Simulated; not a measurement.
# Hf3Br: a trial structure relaxed, part 2 of 3

Where does Hf3Br go from the start given, anti-BiF3 (D0_3) type (Fm-3m, No. 225)?

DFT PBE, scalar-relativistic, plane waves, PAW.

## (4) Relaxing cell and atoms (candidate A)

input.yaml reads:

```yaml
crystal:
  lattice:
    - [0.0, 3.539613767, 3.539613767]
    - [3.539613767, 0.0, 3.539613767]
    - [3.539613767, 3.539613767, 0.0]
  atoms:
    - { symbol: Hf, position: [0.5, 0.5, 0.5] }
    - { symbol: Hf, position: [0.25, 0.25, 0.25] }
    - { symbol: Hf, position: [0.75, 0.75, 0.75] }
    - { symbol: Br, position: [0.0, 0.0, 0.0] }
basis:
  ecutwfc: 420
kpoints:
  mp_grid: { grid: [12, 12, 12] }
hamiltonian:
  xc: pbe
scf:
  occupations: { method: gaussian, width: 0.1 }
output:
  forces: true
  stress: true
  eigenvalues: true
relax:
  adjacent_minimum: "off"
  f_tol: 0.01
  max_steps: 80
  cell: { stress_tol: 0.05 }
```

Launch:

```
$ dft run input.yaml --threads 1 --pin off --max-ram 2560MiB --backend cpu --events-out ev --progress --plain --runs-dir out
```

Output:

```text
Warning: RAYON_NUM_THREADS=1 ignored (pool sized by the plan → 1); use --threads N
Engine: dft, aarch64-unknown-linux-gnu
Pseudopotentials: kind: paw
Pseudopotential: Hf, paw, valence charge 26, recommended cutoff 420 eV (normal), Hf.paw
Pseudopotential: Br, paw, valence charge 7, recommended cutoff 420 eV (normal), Br.paw
Functional definition: PBE
  parameter kappa = 0.804
  parameter beta = 0.06672455060314922
  exchange = pbe_x(kappa = kappa, mu = beta*pi^2/3)
  correlation = pbe_c(beta = beta)
Crystal: 4 atoms, lattice volume = 88.695 Å³
Basis set: ecut = 420 eV, 1759 PW (Γ), exchange–correlation on 72×72×72 points (8 copies of the dense FFT grid, shifted against one another)
Bands: 51, of which v1, the nominal top of the filled ones, is band 43 counted from 1 (42 counted from 0)
Symmetry: 48 space group operations
Space group: Fm-3m (ITA 225), of the structure as read, at distance tolerance 4.5e-5 Å
k-points: 72 of 1728
Non-local potential: Hf, projectors of the file, l = 0: 3, l = 1: 2, l = 2: 2, l = 3: 3
Non-local potential: Br, projectors of the file, l = 0: 2, l = 1: 2, l = 2: 2
PAW form: soft (Blöchl's): semilocal exchange-correlation on the pseudo side does not see the compensation charge
PAW one-centre angular grid: Hf, 590 points (default); XC on 64 Gauss nodes
PAW one-centre angular grid: Br, 110 points (default); XC on 64 Gauss nodes
Initial density: superposition of atomic densities (neutral atoms: chi_scale 0, normalization atom), corrected by the library's trained network
Initial wavefunctions: pseudopotential atomic-orbital guess
Functional: x = pbe(κ = 0.804, μ = 0.2195149727645171), c = pbe(β = 0.06672455060314922)
SCF iter   1: F=—  HF=-49945.153906 eV  |F-HF|=—  |Δ(HF+E_count)|=         —  Δρ=7.40e-3  dr2=9.63e-2  ethr=1.77e-3  ⟨swp⟩=5.9  Hψ=11802  notcnv=0
preconditioner: auto → Kerker (q_TF=auto, 2.709 Å⁻¹)  [metal: Δε(μ)=0.010 eV  Ē_g=16.489 eV  σ=0.100 eV  W_gap=0.06  n_scr=26 (ndim 8)  ℏωp=35.0 eV  f_vac=0.000  D(μ)=6.23/eV (n_scr^D=64)]
SCF iter   2: F=—  HF=-49945.138843 eV  |F-HF|=—  |Δ(HF+E_count)|=   1.51e-2  Δρ=3.86e-3  dr2=2.43e-2  ethr=1.13e-4  ⟨swp⟩=1.3  Hψ=4308  notcnv=0
SCF iter   3: F=—  HF=-49945.135501 eV  |F-HF|=—  |Δ(HF+E_count)|=   3.34e-3  Δρ=1.57e-3  dr2=2.73e-3  ethr=2.86e-5  ⟨swp⟩=2.2  Hψ=5732  notcnv=0
SCF iter   4: F=—  HF=-49945.133101 eV  |F-HF|=—  |Δ(HF+E_count)|=   2.40e-3  Δρ=8.22e-4  dr2=4.68e-4  ethr=3.22e-6  ⟨swp⟩=2.9  Hψ=6717  notcnv=0
SCF iter   5: F=—  HF=-49945.133155 eV  |F-HF|=—  |Δ(HF+E_count)|=   5.39e-5  Δρ=1.75e-4  dr2=2.77e-5  ethr=5.51e-7  ⟨swp⟩=2.0  Hψ=6431  notcnv=0
SCF iter   6: F=—  HF=-49945.133151 eV  |F-HF|=—  |Δ(HF+E_count)|=   3.79e-6  Δρ=7.78e-5  dr2=5.61e-6  ethr=3.26e-8  ⟨swp⟩=2.1  Hψ=6473  notcnv=0
SCF iter   7: F=—  HF=-49945.133149 eV  |F-HF|=—  |Δ(HF+E_count)|=   2.32e-6  Δρ=4.70e-5  dr2=1.59e-6  ethr=6.60e-9  ⟨swp⟩=2.7  Hψ=6699  notcnv=0
SCF iter   8: F=—  HF=-49945.133148 eV  |F-HF|=—  |Δ(HF+E_count)|=   6.66e-7  Δρ=1.52e-5  dr2=2.41e-7  ethr=1.87e-9  ⟨swp⟩=2.0  Hψ=6511  notcnv=0
SCF iter   9: F=-49945.133148 eV  HF=-49945.133148 eV  |F-HF|=1.80e-9  |Δ(HF+E_count)|=   5.59e-8  Δρ=3.99e-6  dr2=1.25e-8  ethr=1.18e-10  ⟨swp⟩=10.5  Hψ=17324  notcnv=0
SCF 1 converged in 9 iterations: F = -49945.133148 eV  dr2 = 1.25e-8
relax step   1: F+E_penalty+E_count = -49945.13314811 eV  Δ(F+E_penalty+E_count) = +0.000e0 eV  max|allowed force component| = 4.048e-18 eV/Å  Δτ_max = 0.0000 Å  P = -0.185 GPa  Ω = 88.695 Å³  (9 SCF iters, dr2 threshold 1.00e-7 eV, accepted)
Crystal: 4 atoms, lattice volume = 88.304 Å³
Initial density: handed on by an earlier stage of this run
Initial wavefunctions: those handed on with the density
iter 1 solved again at ethr=1.04e-6 eV; its pass at ethr=3.10e-3 eV (dr2=8.88e-4 eV) is discarded
SCF iter   1: F=—  HF=-49945.133480 eV  |F-HF|=—  |Δ(HF+E_count)|=         —  Δρ=5.74e-4  dr2=8.94e-4  ethr=1.04e-6  ⟨swp⟩=2.0  Hψ=14422  notcnv=0
preconditioner: auto → Kerker (q_TF=auto, 2.711 Å⁻¹)  [metal: Δε(μ)=0.012 eV  Ē_g=16.515 eV  σ=0.100 eV  W_gap=0.07  n_scr=26 (ndim 8)  ℏωp=35.1 eV  f_vac=0.000  D(μ)=5.90/eV (n_scr^D=58)]
SCF iter   2: F=—  HF=-49945.133326 eV  |F-HF|=—  |Δ(HF+E_count)|=   1.54e-4  Δρ=3.10e-4  dr2=2.83e-4  ethr=1.04e-6  ⟨swp⟩=1.9  Hψ=3860  notcnv=0
SCF iter   3: F=—  HF=-49945.133259 eV  |F-HF|=—  |Δ(HF+E_count)|=   6.67e-5  Δρ=9.77e-5  dr2=1.04e-5  ethr=3.32e-7  ⟨swp⟩=2.0  Hψ=5629  notcnv=0
SCF iter   4: F=—  HF=-49945.133252 eV  |F-HF|=—  |Δ(HF+E_count)|=   6.60e-6  Δρ=6.94e-5  dr2=4.93e-6  ethr=1.23e-8  ⟨swp⟩=2.9  Hψ=6873  notcnv=0
SCF iter   5: F=—  HF=-49945.133251 eV  |F-HF|=—  |Δ(HF+E_count)|=   1.56e-6  Δρ=2.98e-5  dr2=1.05e-6  ethr=5.80e-9  ⟨swp⟩=2.0  Hψ=5883  notcnv=0
SCF iter   6: F=—  HF=-49945.133251 eV  |F-HF|=—  |Δ(HF+E_count)|=   2.68e-7  Δρ=8.38e-6  dr2=9.63e-8  ethr=1.24e-9  ⟨swp⟩=2.0  Hψ=6421  notcnv=0
SCF iter   7: F=-49945.133251 eV  HF=-49945.133251 eV  |F-HF|=4.19e-9  |Δ(HF+E_count)|=   6.38e-8  Δρ=4.15e-6  dr2=9.35e-9  ethr=1.01e-10  ⟨swp⟩=5.7  Hψ=15820  notcnv=0
SCF 2 converged in 7 iterations: F = -49945.133251 eV  dr2 = 9.35e-9
relax step   2: F+E_penalty+E_count = -49945.13325055 eV  Δ(F+E_penalty+E_count) = -1.024e-4 eV  max|allowed force component| = 5.262e-17 eV/Å  Δτ_max = 0.0000 Å  P = +0.165 GPa  Ω = 88.304 Å³  energy of the carried Pulay correction = +7.598e-5 eV  (7 SCF iters, dr2 threshold 8.55e-8 eV, accepted)
Crystal: 4 atoms, lattice volume = 88.487 Å³
iter 1 solved again at ethr=2.38e-7 eV; its pass at ethr=3.10e-3 eV (dr2=2.02e-4 eV) is discarded
SCF iter   1: F=—  HF=-49945.133361 eV  |F-HF|=—  |Δ(HF+E_count)|=         —  Δρ=2.70e-4  dr2=1.99e-4  ethr=2.38e-7  ⟨swp⟩=2.2  Hψ=14398  notcnv=0
preconditioner: auto → Kerker (q_TF=auto, 2.710 Å⁻¹)  [metal: Δε(μ)=0.012 eV  Ē_g=16.512 eV  σ=0.100 eV  W_gap=0.06  n_scr=26 (ndim 8)  ℏωp=35.1 eV  f_vac=0.000  D(μ)=5.95/eV (n_scr^D=58)]
SCF iter   2: F=—  HF=-49945.133328 eV  |F-HF|=—  |Δ(HF+E_count)|=   3.37e-5  Δρ=1.41e-4  dr2=5.87e-5  ethr=2.34e-7  ⟨swp⟩=2.0  Hψ=3895  notcnv=0
SCF iter   3: F=—  HF=-49945.133311 eV  |F-HF|=—  |Δ(HF+E_count)|=   1.61e-5  Δρ=5.02e-5  dr2=4.23e-6  ethr=6.90e-8  ⟨swp⟩=2.0  Hψ=4796  notcnv=0
SCF iter   4: F=—  HF=-49945.133309 eV  |F-HF|=—  |Δ(HF+E_count)|=   2.38e-6  Δρ=3.35e-5  dr2=1.27e-6  ethr=4.97e-9  ⟨swp⟩=3.0  Hψ=6962  notcnv=0
SCF iter   5: F=—  HF=-49945.133309 eV  |F-HF|=—  |Δ(HF+E_count)|=   3.27e-7  Δρ=1.12e-5  dr2=1.02e-7  ethr=1.50e-9  ⟨swp⟩=2.0  Hψ=5888  notcnv=0
SCF iter   6: F=-49945.133309 eV  HF=-49945.133309 eV  |F-HF|=3.72e-8  |Δ(HF+E_count)|=  6.40e-10  Δρ=2.79e-6  dr2=6.98e-9  ethr=7.97e-11  ⟨swp⟩=5.5  Hψ=15377  notcnv=0
SCF 3 converged in 6 iterations: F = -49945.133309 eV  dr2 = 6.98e-9
relax step   3: F+E_penalty+E_count = -49945.13330871 eV  Δ(F+E_penalty+E_count) = -5.816e-5 eV  max|allowed force component| = 4.684e-17 eV/Å  Δτ_max = 0.0000 Å  P = -0.001 GPa  Ω = 88.487 Å³  energy of the carried Pulay correction = +4.024e-5 eV  (6 SCF iters, dr2 threshold 6.77e-8 eV, accepted)
Initial wavefunctions: pseudopotential atomic-orbital guess (no wavefunctions were taken with the density)
iter 1 solved again at ethr=8.52e-9 eV; its pass at ethr=3.10e-3 eV (dr2=7.24e-6 eV) is discarded
SCF iter   1: F=—  HF=-49945.133265 eV  |F-HF|=—  |Δ(HF+E_count)|=         —  Δρ=3.58e-6  dr2=7.33e-9  ethr=8.52e-9  ⟨swp⟩=5.2  Hψ=25217  notcnv=0
preconditioner: auto → Kerker (q_TF=auto, 2.710 Å⁻¹)  [metal: Δε(μ)=0.012 eV  Ē_g=16.512 eV  σ=0.100 eV  W_gap=0.07  n_scr=26 (ndim 8)  ℏωp=35.1 eV  f_vac=0.000  D(μ)=5.93/eV (n_scr^D=58)]
SCF iter   2: F=—  HF=-49945.133267 eV  |F-HF|=—  |Δ(HF+E_count)|=   1.19e-6  Δρ=2.32e-6  dr2=3.71e-9  ethr=8.62e-12  ⟨swp⟩=3.0  Hψ=8984  notcnv=0
SCF iter   3: F=—  HF=-49945.133267 eV  |F-HF|=—  |Δ(HF+E_count)|=  2.76e-10  Δρ=1.47e-6  dr2=1.62e-9  ethr=4.37e-12  ⟨swp⟩=2.0  Hψ=6222  notcnv=0
SCF iter   4: F=—  HF=-49945.133267 eV  |F-HF|=—  |Δ(HF+E_count)|=  2.91e-10  Δρ=4.09e-7  dr2=2.04e-10  ethr=1.90e-12  ⟨swp⟩=2.0  Hψ=4846  notcnv=0
SCF iter   5: F=—  HF=-49945.133267 eV  |F-HF|=—  |Δ(HF+E_count)|=  7.28e-11  Δρ=2.31e-7  dr2=4.89e-11  ethr=1.00e-12  ⟨swp⟩=2.0  Hψ=4549  notcnv=0
SCF iter   6: F=-49945.133267 eV  HF=-49945.133267 eV  |F-HF|=1.46e-11  |Δ(HF+E_count)|=    0.00e0  Δρ=6.78e-8  dr2=5.06e-12  ethr=1.00e-12  ⟨swp⟩=5.9  Hψ=15612  notcnv=0
SCF 4 converged in 6 iterations: F = -49945.133267 eV  dr2 = 5.06e-12
relax step   4: F+E_penalty+E_count = -49945.13326659 eV  Δ(F+E_penalty+E_count) = +4.212e-5 eV  max|allowed force component| = 5.725e-17 eV/Å  Δτ_max = 0.0000 Å  P = -0.001 GPa  Ω = 88.487 Å³  stress off target by 6.07e-4 GPa  SCF on the basis re-selected at this cell (its energy is not comparable with the rows above)  (6 SCF iters)
basis re-selected at this cell: Δ(F+E_penalty+E_count) = +4.212e-5 eV, ΔP = -0.000 GPa vs the last step (what re-selecting the basis moved, of the pressure what is left beyond the Pulay correction that the steps carried, after the strain that the cell walked since its last selection, with what the two solves' SCF thresholds leave and, on support functions, any second-order correction that the steps lacked; it is no measure of the basis error at this ecutwfc). This SCF's stress stands 6.07e-4 GPa from its target on what of the cell is left free (relax.cell.stress_tol is 5.00e-2 GPa) and its largest allowed force component is 5.72e-17 eV/Å (relax.f_tol is 1.00e-2 eV/Å): within both
SCF converged after 6 iterations
Free energy (F): -49945.133267 eV
Harris-Foulkes:  -49945.133267 eV  (|F-HF|=1.46e-11)
Internal energy: -49945.103593 eV  (E = F + TS)
E sigma→0 (E₀):  -49945.118430 eV
Entropy (-TS):   -0.029673 eV (-7.418 meV/atom)
Fermi energy:    17.444646 eV
--- Per-component energies (eV) ---
  E_band       = -20.012382
  E_kinetic    = 1407.596846
  E_local      = -17079.497212  (includes V_loc(G=0)·N_el)
  E_nonlocal   = -3662.803353
  E_hartree    = 7980.429857
  E_xc         = -1163.747582
  E_vxc        = -901.229524  (∫ρ·V_xc dr)
  E_paw        = -23029.907720  (= ΣΔE_a)
  E_vpaw       = 4255.061140  (= ΣTr[D̂ρ^β])
  E_aug_tail   = -0.000004  (compensation charges beyond the density's cutoff)
  E_ewald      = -14397.174425
  E_smearing   = -0.029673  (= −TS)
  E_closure    = -0.000000  (closes the sum)
  Σ components = -49945.133267   (vs F -49945.133267, Δ=0.00e0)
--- Forces (eV/Å), atoms counted from 1 ---
  atom   1  Hf     0.00000000    -0.00000000     0.00000000
  atom   2  Hf    -0.00000000    -0.00000000    -0.00000000
  atom   3  Hf     0.00000000     0.00000000     0.00000000
  atom   4  Br    -0.00000000     0.00000000    -0.00000000
  max |Σ_I F_I| component: 1.16e-17 eV/Å
--- Stress (GPa, compression-positive) ---
       -0.000607      -0.000000       0.000000
       -0.000000      -0.000607      -0.000000
        0.000000      -0.000000      -0.000607
  P = ⅓ Tr σ = -0.0006 GPa (-0.006 kbar)
--- Band table (eV; the first three rows and the last of 72) ---
  k-point 0: bands = ["-44.6966", "-44.6812", "-43.8266", "-13.4036", "-13.4036", "-13.4036", "-13.3418", "-13.3418", "-13.3418", "-12.5034", "-12.5034", "-12.5034", "0.0986", "5.3183", "5.3193", "5.3269", "5.3269", "5.3269", "5.3385", "5.3385", "5.3385", "5.3396", "5.3396", "5.3396", "5.3447", "5.3447", "5.3447", "6.1478", "6.1478", "6.1478", "6.1696", "6.1696", "6.1696", "6.1886", "11.4717", "11.4717", "11.4717", "12.5058", "15.2938", "15.2938", "17.3820", "17.3820", "17.3820", "19.0877", "19.0877", "19.0877", "20.2417", "20.2417", "20.2417", "21.9476", "21.9476"]
  k-point 1: bands = ["-44.6963", "-44.6815", "-43.8267", "-13.4117", "-13.4046", "-13.4046", "-13.3422", "-13.3422", "-13.3330", "-12.5051", "-12.5019", "-12.5019", "0.1082", "5.3181", "5.3192", "5.3270", "5.3270", "5.3271", "5.3386", "5.3386", "5.3386", "5.3392", "5.3392", "5.3394", "5.3447", "5.3447", "5.3448", "6.1476", "6.1478", "6.1478", "6.1694", "6.1694", "6.1696", "6.1886", "11.2356", "11.4672", "11.4672", "12.8694", "15.3755", "15.3755", "17.2076", "17.3520", "17.3520", "18.8722", "19.0566", "19.0566", "20.2194", "20.2194", "20.3905", "21.8981", "21.8981"]
  k-point 2: bands = ["-44.6954", "-44.6821", "-43.8271", "-13.4239", "-13.4075", "-13.4075", "-13.3432", "-13.3432", "-13.3195", "-12.5093", "-12.4980", "-12.4980", "0.1339", "5.3176", "5.3189", "5.3274", "5.3274", "5.3277", "5.3382", "5.3382", "5.3388", "5.3388", "5.3390", "5.3390", "5.3446", "5.3446", "5.3449", "6.1474", "6.1480", "6.1480", "6.1688", "6.1688", "6.1696", "6.1885", "10.8935", "11.4566", "11.4566", "13.5662", "15.6079", "15.6079", "16.8080", "17.2811", "17.2811", "18.4478", "18.9613", "18.9613", "20.1125", "20.1125", "20.6440", "21.8002", "21.8002"]
  k-point 71: bands = ["-44.6878", "-44.6878", "-43.8290", "-13.5215", "-13.4277", "-13.3998", "-13.3998", "-13.2686", "-13.2678", "-12.5065", "-12.5065", "-12.4632", "0.2593", "5.3147", "5.3147", "5.3228", "5.3256", "5.3296", "5.3296", "5.3324", "5.3355", "5.3372", "5.3377", "5.3446", "5.3446", "5.3534", "5.3535", "6.1478", "6.1478", "6.1483", "6.1664", "6.1664", "6.1677", "6.1884", "10.9704", "10.9704", "11.5118", "14.6257", "15.9107", "15.9107", "17.3586", "17.4991", "17.7520", "17.7520", "18.7327", "18.9409", "18.9409", "19.4158", "19.7525", "21.6641", "21.6641"]
--- Relaxed structure (3 steps of the walk, 3 accepted, 1 SCFs on fresh bases) ---
  F+E_penalty+E_count = -49945.13326659 eV   max|allowed force component| = 5.725e-17 eV/Å   (the final SCF, on the basis selected at the relaxed cell)
  cell:  # Å, volume = 88.4873 Å³
    - [1.1146126321959103e-34, 3.536853044043611, 3.536853044043611]
    - [3.536853044043611, 1.4012273090462871e-34, 3.536853044043611]
    - [3.536853044043611, 3.536853044043611, 2.0063027379526383e-34]
  atoms:
    - { symbol: Hf, position: [0.5, 0.5, 0.5] }
    - { symbol: Hf, position: [0.25, 0.25, 0.25] }
    - { symbol: Hf, position: [0.7499999999999999, 0.7499999999999999, 0.7499999999999999] }
    - { symbol: Br, position: [2.5213341383096564e-35, -1.743342070869959e-35, -2.2621325979126662e-36] }
```

Run time: 76 s. Hardware: 1 thread of Arm Neoverse V2, shared host; peak memory 0.52 GiB.

The steps of the relaxation:

| step | E - E(step 1) (eV/cell) | largest force component (eV/Å) | pressure (GPa) | volume (Å³) |
| --- | --- | --- | --- | --- |
| 1 | 0.0000 | 0.0000 | -0.18 | 88.69 |
| 2 | -0.0001 | 0.0000 | 0.16 | 88.30 |
| 3 | -0.0002 | 0.0000 | 0.00 | 88.49 |
| 4 | -0.0001 | 0.0000 | 0.00 | 88.49 |

Step 1 is the start. Step 4 repeats the geometry before it on a plane-wave basis chosen anew for that cell, so its energy need not be comparable with the rows above.

Lengths and angles in the start's conventional setting:

|  | before | after | change |
| --- | --- | --- | --- |
| a (Å) | 7.079 | 7.074 | -0.1 % |
| b (Å) | 7.079 | 7.074 | -0.1 % |
| c (Å) | 7.079 | 7.074 | -0.1 % |
| volume (Å³/atom) | 22.17 | 22.12 | -0.2 % |
| shortest distance (Å) | 3.065 | 3.063 | -0.1 % |
| space group (0.01 Å) | Fm-3m | Fm-3m | same |

Forces and stress were held to the start's 48 operations: a distortion of lower symmetry was not tested.

## (5) Variant: occupations.method tetrahedron, width left out

input.yaml reads:

```yaml
crystal:
  lattice:
    - [0.0, 3.536853044, 3.536853044]
    - [3.536853044, 0.0, 3.536853044]
    - [3.536853044, 3.536853044, 0.0]
  atoms:
    - { symbol: Hf, position: [0.5, 0.5, 0.5] }
    - { symbol: Hf, position: [0.25, 0.25, 0.25] }
    - { symbol: Hf, position: [0.75, 0.75, 0.75] }
    - { symbol: Br, position: [0.0, 0.0, 0.0] }
basis:
  ecutwfc: 420
kpoints:
  mp_grid: { grid: [12, 12, 12] }
hamiltonian:
  xc: pbe
scf:
  occupations: { method: tetrahedron }
output:
  forces: true
  eigenvalues: true
  stress: true
```

Launch:

```
$ dft run input.yaml --threads 1 --pin off --max-ram 2560MiB --backend cpu --events-out ev --progress --plain --runs-dir out
```

Output, shortened:

```text
Warning: output.forces, output.stress, relax.cell or npt_langevin: where a Kohn–Sham band that disperses or a degenerate level is filled in part under the method tetrahedron, the forces or the stress that this run publishes need not agree with its energy (scf.occupations.method in the [...]
Warning: RAYON_NUM_THREADS=1 ignored (pool sized by the plan → 1); use --threads N
[...]
[... 3 set-up lines as earlier in the session ...]
[...]
Free energy (F): -49945.118773 eV
[...]
E sigma→0 (E₀):  -49945.118773 eV
Entropy (-TS):   -0.000094 eV (-0.023 meV/atom)
Fermi energy:    17.433602 eV
[...]
--- Forces (eV/Å), atoms counted from 1 ---
  atom   1  Hf     0.00000000     0.00000000    -0.00000000
  atom   2  Hf    -0.00000000     0.00000000     0.00000000
  atom   3  Hf     0.00000000     0.00000000     0.00000000
  atom   4  Br    -0.00000000     0.00000000     0.00000000
[...]
--- Stress (GPa, compression-positive) ---
       -0.054032      -0.000000       0.000000
       -0.000000      -0.054032       0.000000
        0.000000      -0.000000      -0.054032
  P = ⅓ Tr σ = -0.0540 GPa (-0.540 kbar)
--- Band table (eV; the first three rows and the last of 72) ---
[...]
```

It took 19 s on 1 thread of Arm Neoverse V2, shared host; peak memory 0.5 GiB.

```tsv
run	ending	energy change	pressure (GPa)	gap (eV)	force (eV/Å)	cycles	time
step 4	converged	0	0.0	0.00	0.00	-	76 s
variant	converged	-0.1 meV/atom (σ→0)	-0.1	0.00	0.00	9	19 s
```

Changing the smearing leaves the energy as it was (-0.1 meV/atom).

## (6) Stability test: the unmoved cell on a coarse mesh (candidate A)

input.yaml reads:

```yaml
crystal:
  lattice:
    - [-3.536853044, 0.0, -3.536853044]
    - [-3.536853044, -3.536853044, 0.0]
    - [-7.0737060881, 3.536853044, 3.536853044]
  atoms:
    - { symbol: Hf, position: [0.25, 0.25, 0.25] }
    - { symbol: Hf, position: [0.75, 0.75, 0.75] }
    - { symbol: Hf, position: [0.625, 0.625, 0.125] }
    - { symbol: Hf, position: [0.125, 0.125, 0.625] }
    - { symbol: Hf, position: [0.875, 0.875, 0.375] }
    - { symbol: Hf, position: [0.375, 0.375, 0.875] }
    - { symbol: Br, position: [1.0, 1.0, 0.0] }
    - { symbol: Br, position: [0.5, 0.5, 0.5] }
basis:
  ecutwfc: 420
kpoints:
  mp_grid: { grid: [6, 6, 6] }
hamiltonian:
  xc: pbe
scf:
  occupations: { method: gaussian, width: 0.1 }
output:
  forces: true
  stress: true
  eigenvalues: true
```

Launch:

```
$ dft run input.yaml --threads 1 --pin off --max-ram 2560MiB --backend cpu --events-out ev --progress --plain --runs-dir out
```

Output, shortened:

```text
[...]
SCF converged after 9 iterations
Free energy (F): -99890.255021 eV
[...]
E sigma→0 (E₀):  -99890.219585 eV
Entropy (-TS):   -0.070872 eV (-8.859 meV/atom)
Fermi energy:    17.438718 eV
[...]
--- Forces (eV/Å), atoms counted from 1 ---
  atom   1  Hf     0.00000000     0.00000000     0.00000000
  atom   2  Hf     0.00000000     0.00000000     0.00000000
  atom   3  Hf     0.00924635    -0.00924635    -0.00924635
[...]
  atom   5  Hf    -0.00924635     0.00924635     0.00924635
  atom   6  Hf    -0.00924635     0.00924635     0.00924635
  atom   7  Br    -0.00000000     0.00000000    -0.00000000
  atom   8  Br    -0.00000000     0.00000000     0.00000000
[...]
--- Stress (GPa, compression-positive) ---
        0.128672       0.020455       0.020455
        0.020455       0.128672      -0.020455
        0.020455      -0.020455       0.128672
  P = ⅓ Tr σ = 0.1287 GPa (1.287 kbar)
--- Band table (eV; the first three rows and the last of 32) ---
[...]
```

Wall time 32 s (1 thread of Arm Neoverse V2, shared host); peak memory 0.68 GiB.

The cell is 2 times the relaxed one, so that distortions of longer period can show.

[end of part 2 of 3]
